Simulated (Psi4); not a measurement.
# B3LYP/def2-SVP (core potential, sweep point 4) run of InF (SMILES [F][In])

What is the vertical electron affinity of InF at B3LYP/def2-SVP (core potential, sweep point 4)? 

The calculation is run with Psi4 1.11.

4 further runs of the same task are left out: 4 set aside as unsound or not needed.

## 1. The molecule

InF: 2 atoms, total charge 0, spin state singlet. As SMILES, `[F][In]`. Geometry: a GFN2-xTB relaxation, a rough one for these elements and not checked as a minimum.

Bond lengths: F1–In2 2.025 Å.

## 2. A single-point energy at B3LYP/def2-SVP (core potential, sweep point 4)

File input.in:

```
memory 1600 MB

molecule {
  0 1
  F      0.000000     0.000000     0.000000
  In     0.000000     0.000000     2.025490
  units angstrom
  symmetry c1
}

set {
  basis def2-SVP
  puream true
  scf_type pk
  dft_radial_points 50
  dft_spherical_points 194
}

energy("b3lyp")
print_variables()
```

Launch:

```bash
psi4 input.in input.out -n 1
```

input.out:

```text
[...]
    !!!  WARNING: ECP capability is in beta. Please check occupations closely.  !!!
[...]
  Running in c1 symmetry.
[...]
  Nuclear repulsion =   49.377924757283438
[...]
  Multiplicity = 1
[...]
  Nalpha       = 15
  Nbeta        = 15
[...]
    Number of basis functions: 40
[...]
   @RKS iter   1:  -289.87544420427696   -1.10728e+00   1.49777e-02 ADIIS/DIIS
[...]
   @RKS iter   8:  -290.01893910281376   -2.43803e-08   7.06733e-07 DIIS
[...]
    Orbital Energies [Eh]
    ---------------------
    Doubly Occupied:
       1A    -24.577557     2A     -4.666888     3A     -3.071555
       4A     -3.071555     5A     -3.063064     6A     -1.027774
       7A     -0.760123     8A     -0.760123     9A     -0.753120
      10A     -0.753120    11A     -0.747770    12A     -0.384655
      13A     -0.315922    14A     -0.315922    15A     -0.266459
[...]
  @RKS Final Energy:  -290.01893910281376
   => Energetics <=
    Nuclear Repulsion Energy =             49.3779247572834379
    One-Electron Energy =                -574.0313096954513412
    Two-Electron Energy =                 256.7536222253166898
    DFT Exchange-Correlation Energy =     -22.1191763899626039
    Empirical Dispersion Energy =           0.0000000000000000
    VV10 Nonlocal Energy =                  0.0000000000000000
    Total Energy =                       -290.0189391028137607
[...]
 Multipole Moments:
 ------------------------------------------------------------------------------------
     Multipole            Electronic (a.u.)      Nuclear  (a.u.)        Total (a.u.)
 ------------------------------------------------------------------------------------
 L = 1.  Multiply by 2.5417464519 to convert [e a0] to [Debye]
 Dipole X            :          0.0000000            0.0000000            0.0000000
 Dipole Y            :          0.0000000            0.0000000            0.0000000
 Dipole Z            :         19.3342338          -18.1564068            1.1778270
 Magnitude           :                                                    1.1778270
[...]
```

It took 1.5 s on 1 thread of AMD EPYC 9R14 (Zen 4), shared host; peak memory 0.22 GiB.

## 3. The doublet anion at the same level

File calc.dat:

```
memory 1600 MB

molecule geom {
  -1 2
  F      0.000000     0.000000     0.000000
  In     0.000000     0.000000     2.025490
  symmetry c1
}

set {
  basis                def2-SVP
  reference            uks
  puream               true
  scf_type             pk
  dft_radial_points    50
  dft_spherical_points 194
  maxiter              150
}

energy('b3lyp')
print_variables()
```

Launch:

```bash
psi4 -i calc.dat -o calc.out -n 1
```

calc.out:

```text
[...]
    !!!  WARNING: ECP capability is in beta. Please check occupations closely.  !!!
[...]
  Running in c1 symmetry.
[...]
  Nuclear repulsion =   49.377924757283438
[...]
  Multiplicity = 2
[...]
  Nalpha       = 16
  Nbeta        = 15
[...]
    Number of basis functions: 40
[...]
   @UKS iter   1:  -289.81398358719019   -1.04581e+00   1.60645e-02 DIIS/ADIIS
[...]
   @UKS iter   9:  -290.00731692840640   -3.12281e-09   2.88162e-07 DIIS
[...]
   @S^2 Observed:                7.514915104E-01
[...]
    Orbital Energies [Eh]
    ---------------------
    Alpha Occupied:
       1A    -24.365638     2A     -4.427132     3A     -2.833636
       4A     -2.827173     5A     -2.825436     6A     -0.820892
       7A     -0.519300     8A     -0.517931     9A     -0.517189
      10A     -0.511191    11A     -0.509586    12A     -0.172919
      13A     -0.115209    14A     -0.111910    15A     -0.055571
      16A      0.086408
    Alpha Virtual:
      17A      0.128408    18A      0.188604    19A      0.332245
      20A      0.361512    21A      0.363516    22A      0.431170
      23A      0.541532    24A      0.543394    25A      0.584590
[...]
  @UKS Final Energy:  -290.00731692840640
   => Energetics <=
    Nuclear Repulsion Energy =             49.3779247572834379
    One-Electron Energy =                -580.8405860044392739
    Two-Electron Energy =                 263.7279713809592749
    DFT Exchange-Correlation Energy =     -22.2726270622097644
    Empirical Dispersion Energy =           0.0000000000000000
    VV10 Nonlocal Energy =                  0.0000000000000000
    Total Energy =                       -290.0073169284063965
[...]
 Multipole Moments:
 ------------------------------------------------------------------------------------
     Multipole            Electronic (a.u.)      Nuclear  (a.u.)        Total (a.u.)
 ------------------------------------------------------------------------------------
 L = 1.  Multiply by 2.5417464519 to convert [e a0] to [Debye]
 Dipole X            :          0.0000000            0.0000000            0.0000000
 Dipole Y            :         -0.0000000            0.0000000           -0.0000000
 Dipole Z            :         18.7152555          -18.1564068            0.5588487
 Magnitude           :                                                    0.5588487
[...]
```

Run time: 1.7 s. Hardware: 1 thread of AMD EPYC 9R14 (Zen 4), shared host; peak memory 0.22 GiB.

## 4. Summary of results

At B3LYP/def2-SVP (core potential, sweep point 4):

| quantity | value |
| --- | --- |
| singlet InF: total energy | -290.01894 Eh |
| singlet InF: dipole moment | 2.99 D |
| singlet InF: HOMO energy | -7.25 eV |
| singlet InF: LUMO energy | -1.73 eV |
| singlet InF: HOMO–LUMO gap | 5.52 eV |
| doublet anion: total energy | -290.00732 Eh |
| doublet anion: HOMO energy (highest over α and β) | 2.35 eV |
| doublet anion: LUMO energy (lowest over α and β) | 3.49 eV |
| doublet anion: ⟨S²⟩ | 0.751 |
| vertical electron affinity (to the doublet anion) | -0.316 eV |

What this shows: The anion lies 0.32 eV (30.5 kJ/mol) above the neutral: the electron isn't bound at this level, and such a value depends on the basis. Without diffuse functions anions come out too high. The HOMO (doublet anion) lies at positive energy, 2.35 eV; only total energies tell whether the electron is bound.
